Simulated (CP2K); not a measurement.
# AM1 run of Al2SiH3Br (SMILES Br[SiH]1[AlH][AlH]1)

Aim: the energy difference between two shapes of Al2SiH3Br at AM1, from 2 runs. Input form: an ASE script.

The calculation is run with CP2K 2026.2.

3 further runs of the same task are left out: 1 that didn't finish, 2 set aside as unsound or not needed.

### Step 1. The molecule

The species is Al2SiH3Br (7 atoms), meant as a singlet with charge 0. SMILES: `Br[SiH]1[AlH][AlH]1`. The shape comes from a force field and isn't a relaxed structure.

Bond lengths: Br1–Si2 2.286 Å, Si2–Al3 2.305 Å, Si2–Al4 2.407 Å, Al3–Al4 2.582 Å, Si2–H5 1.468 Å, Al3–H6 1.620 Å, Al4–H7 1.561 Å. Some angles: Br1–Si2–Al3 112.0°, Br1–Si2–Al4 111.7°, Al3–Si2–Al4 66.4°, Si2–Al3–Al4 58.7°, Si2–Al4–Al3 54.9°, Br1–Si2–H5 119.2°, Al3–Si2–H5 118.2°, Al4–Si2–H5 118.1°, Si2–Al3–H6 152.7°, Al4–Al3–H6 148.7°.

### Step 2. Energy and gradient at AM1

calc.py reads:

```python
import numpy as np
from ase import Atoms
from ase.calculators.cp2k import CP2K

atoms = Atoms(['Br', 'Si', 'Al', 'Al', 'H', 'H', 'H'],
              positions=[(-1.487600, -2.426000, -0.111500),
                         (-1.036800, -0.187800, -0.224400),
                         (0.482300, 0.470100, 1.380200),
                         (1.166000, 0.233600, -1.098000),
                         (-2.112800, 0.743100, -0.584300),
                         (0.906000, 0.814200, 2.905600),
                         (2.144100, 0.284800, -2.313300)])
atoms.set_cell([14.3, 13.2, 15.2])
atoms.center()
inp = """
&FORCE_EVAL
 METHOD QS
 &DFT
  CHARGE 0
  MULTIPLICITY 1
  &QS
   METHOD AM1
   EPS_DEFAULT 1.0E-10
   &SE
    &COULOMB
     CUTOFF [angstrom] 50
     RC_RANGE [angstrom] 0
    &END COULOMB
    &EXCHANGE
     CUTOFF [angstrom] 50
     RC_RANGE [angstrom] 0
    &END EXCHANGE
   &END SE
  &END QS
  &POISSON
   PERIODIC NONE
   POISSON_SOLVER ANALYTIC
  &END POISSON
  &SCF
   SCF_GUESS ATOMIC
   EPS_SCF 1.0E-07
   MAX_SCF 150
   ADDED_MOS 8
   &DIAGONALIZATION
    ALGORITHM STANDARD
   &END DIAGONALIZATION
   &MIXING
    METHOD DIRECT_P_MIXING
    ALPHA 0.4
   &END MIXING
  &END SCF
  &PRINT
   &MOMENTS
    PERIODIC F
    REFERENCE COM
    MAX_MOMENT 1
   &END MOMENTS
   &MO ON
    ENERGIES T
    OCCUPATION_NUMBERS T
    NDIGITS 6
    &EACH
     QS_SCF 0
    &END EACH
    ADD_LAST NUMERIC
   &END MO
   &HIRSHFELD OFF
   &END HIRSHFELD
  &END PRINT
 &END DFT
 &SUBSYS
 &END SUBSYS
&END FORCE_EVAL
"""
cp2k = CP2K(command="cp2k.psmp -s", label="mol", inp=inp, basis_set=None, basis_set_file=None, potential_file=None, pseudo_potential=None, xc=None, cutoff=None, max_scf=None, charge=None, uks=False,
            force_eval_method=None, print_level="LOW", poisson_solver=None, stress_tensor=False)
atoms.calc = cp2k
e = atoms.get_potential_energy()
f = atoms.get_forces()
print(f"energy = {e:.6f} eV")
print("forces (eV/angstrom):")
for s, v in zip(atoms.get_chemical_symbols(), f):
    print(f"{s:2s} {v[0]:10.5f} {v[1]:10.5f} {v[2]:10.5f}")
```

Run with:

```sh
OMP_NUM_THREADS=1 python calc.py
```

What it wrote:

```text
energy = -575.675958 eV
forces (eV/angstrom):
Br    0.07906    0.81085   -0.05717
Si   -1.39371   -1.17543   -0.83323
Al    2.12257    0.73473    1.36322
Al    0.95745    0.32863    0.38579
H    -0.00107   -0.13669    0.00875
H    -0.65897   -0.48917   -2.13798
H    -1.10533   -0.07291    1.27062
```

mol.out:

```text
CP2K| version string:                                       CP2K version 2026.2
 CP2K| Input file name                                                   mol.inp

 GLOBAL| Basis set file name                                           BASIS_SET
 GLOBAL| Potential file name                                           POTENTIAL
 GLOBAL| Coordinate file name                                      __STD_INPUT__
 GLOBAL| Method name                                                        CP2K
 GLOBAL| Project name                                                        mol
 GLOBAL| Run type                                                   ENERGY_FORCE
 GLOBAL| FFT library                                                       FFTW3
 GLOBAL| Diagonalization library                                       ScaLAPACK
 GLOBAL| Global print level                                                  LOW
 GLOBAL| Total number of message passing processes                             1
 GLOBAL| Number of threads for this process                                    1
 GLOBAL| CPU model name                                                  UNKNOWN

 GENERATE|  Preliminary Number of Bonds generated:                             0
 GENERATE|  Achieved consistency in connectivity generation.

[... 3 lines left out ...]
 *** WARNING in qs_kind_types.F:2264 :: Information provided in the input ***
[... 5 lines left out ...]
 *** WARNING in qs_kind_types.F:2264 :: Information provided in the input ***
[... 88 lines left out ...]
  *** SCF run converged in    30 steps ***
[... 9 lines left out ...]
  Heat of formation [kcal/mol]:                                50.79752850406820
[... 14 lines left out ...]
 SE_DIPOLE| Moment [a.u.]          -0.41757916      -0.77769971       0.00025068
[... 1 line left out ...]
 SE_DIPOLE| Derivative [a.u.]       0.00000000       0.00000000       0.00000000
[... 27 lines left out ...]
 -------------------------------------------------------------------------------
```

Wall time 1.2 s (1 thread of Arm Neoverse N1, shared host); peak memory 0.14 GiB.

### Step 3. The distorted shape at the same level

calc.py reads:

```python
import numpy as np
from ase import Atoms
from ase.calculators.cp2k import CP2K

atoms = Atoms(['Br', 'Si', 'Al', 'Al', 'H', 'H', 'H'],
              positions=[(-1.389556, -2.432231, -0.073234),
                         (-1.056093, -0.196927, -0.278283),
                         (0.463290, 0.463069, 1.427101),
                         (1.116779, 0.136820, -0.962201),
                         (-2.026737, 0.739530, -0.571979),
                         (1.067621, 0.817191, 2.839912),
                         (2.193636, 0.289174, -2.323859)])
atoms.set_cell([14.2, 13.2, 15.2])
atoms.center()
cp2k_input = """
&FORCE_EVAL
 METHOD Quickstep
 &DFT
  CHARGE 0
  MULTIPLICITY 1
  &QS
   METHOD AM1
   EPS_DEFAULT 1.0E-10
   &SE
    &COULOMB
     CUTOFF [angstrom] 50
     RC_RANGE [angstrom] 0
    &END COULOMB
    &EXCHANGE
     CUTOFF [angstrom] 50
     RC_RANGE [angstrom] 0
    &END EXCHANGE
   &END SE
  &END QS
  &POISSON
   PERIODIC NONE
   POISSON_SOLVER ANALYTIC
  &END POISSON
  &SCF
   SCF_GUESS ATOMIC
   EPS_SCF 1.0E-07
   MAX_SCF 150
   ADDED_MOS 8
   &DIAGONALIZATION
    ALGORITHM STANDARD
   &END DIAGONALIZATION
   &MIXING
    METHOD DIRECT_P_MIXING
    ALPHA 0.4
   &END MIXING
  &END SCF
  &PRINT
   &MOMENTS
    PERIODIC F
    REFERENCE COM
    MAX_MOMENT 1
   &END MOMENTS
   &MO ON
    ENERGIES T
    OCCUPATION_NUMBERS T
    NDIGITS 6
    &EACH
     QS_SCF 0
    &END EACH
    ADD_LAST NUMERIC
   &END MO
   &HIRSHFELD OFF
   &END HIRSHFELD
  &END PRINT
 &END DFT
 &SUBSYS
 &END SUBSYS
&END FORCE_EVAL
"""
calc = CP2K(command="cp2k.psmp -s", label="molecule", inp=cp2k_input, basis_set=None, basis_set_file=None, potential_file=None, pseudo_potential=None, xc=None, cutoff=None, max_scf=None, charge=None, uks=False,
            force_eval_method=None, print_level="LOW", poisson_solver=None, stress_tensor=False)
atoms.calc = calc
e = atoms.get_potential_energy()
f = atoms.get_forces()
print(f"energy = {e:.6f} eV")
print("forces (eV/angstrom):")
for s, v in zip(atoms.get_chemical_symbols(), f):
    print(f"{s:2s} {v[0]:10.5f} {v[1]:10.5f} {v[2]:10.5f}")
```

Run with:

```sh
OMP_NUM_THREADS=1 python calc.py
```

What it wrote:

```text
energy = -575.288254 eV
forces (eV/angstrom):
Br   -0.03931    0.65550   -0.08631
Si   -0.59853   -1.95943    0.55890
Al    1.72952    0.34994    0.87161
Al    3.19111    0.80215   -1.87408
H    -1.32040    0.91362   -0.44543
H    -0.87648   -0.40976   -1.59664
H    -2.08591   -0.35203    2.57195
```

molecule.out:

```text
CP2K| version string:                                       CP2K version 2026.2
 CP2K| Input file name                                              molecule.inp

 GLOBAL| Basis set file name                                           BASIS_SET
 GLOBAL| Potential file name                                           POTENTIAL
 GLOBAL| Coordinate file name                                      __STD_INPUT__
 GLOBAL| Method name                                                        CP2K
 GLOBAL| Project name                                                   molecule
 GLOBAL| Run type                                                   ENERGY_FORCE
 GLOBAL| FFT library                                                       FFTW3
 GLOBAL| Diagonalization library                                       ScaLAPACK
 GLOBAL| Global print level                                                  LOW
 GLOBAL| Total number of message passing processes                             1
 GLOBAL| Number of threads for this process                                    1
 GLOBAL| CPU model name                                                  UNKNOWN

 GENERATE|  Preliminary Number of Bonds generated:                             0
 GENERATE|  Achieved consistency in connectivity generation.

[... 3 lines left out ...]
 *** WARNING in qs_kind_types.F:2264 :: Information provided in the input ***
[... 5 lines left out ...]
 *** WARNING in qs_kind_types.F:2264 :: Information provided in the input ***
[... 91 lines left out ...]
  *** SCF run converged in    33 steps ***
[... 9 lines left out ...]
  Heat of formation [kcal/mol]:                                59.73818777200034
[... 14 lines left out ...]
 SE_DIPOLE| Moment [a.u.]          -0.24407572      -0.68640912      -0.13608589
[... 1 line left out ...]
 SE_DIPOLE| Derivative [a.u.]       0.00000000       0.00000000       0.00000000
[... 27 lines left out ...]
 -------------------------------------------------------------------------------
```

Wall time 1.2 s (1 thread of Arm Neoverse N1, shared host); peak memory 0.14 GiB.

### Step 4. Results

Level: AM1.

| quantity | value |
| --- | --- |
| first shape: total energy | -21.15570 Eh |
| first shape: dipole moment | 2.24 D |
| first shape: HOMO energy | -8.04 eV |
| first shape: LUMO energy | -2.27 eV |
| first shape: HOMO–LUMO gap | 5.77 eV |
| first shape: heat of formation | 50.8 kcal/mol |
| distorted shape: total energy | -21.14146 Eh |
| distorted shape: dipole moment | 1.88 D |
| distorted shape: HOMO energy | -8.12 eV |
| distorted shape: LUMO energy | -2.32 eV |
| distorted shape: HOMO–LUMO gap | 5.81 eV |
| distorted shape: heat of formation | 59.7 kcal/mol |
| energy change with the atoms displaced | 0.388 eV |

In words: With the atoms displaced the energy rises by 0.39 eV (37.4 kJ/mol). The first shape isn't relaxed at this level, so the change isn't measured from a minimum.
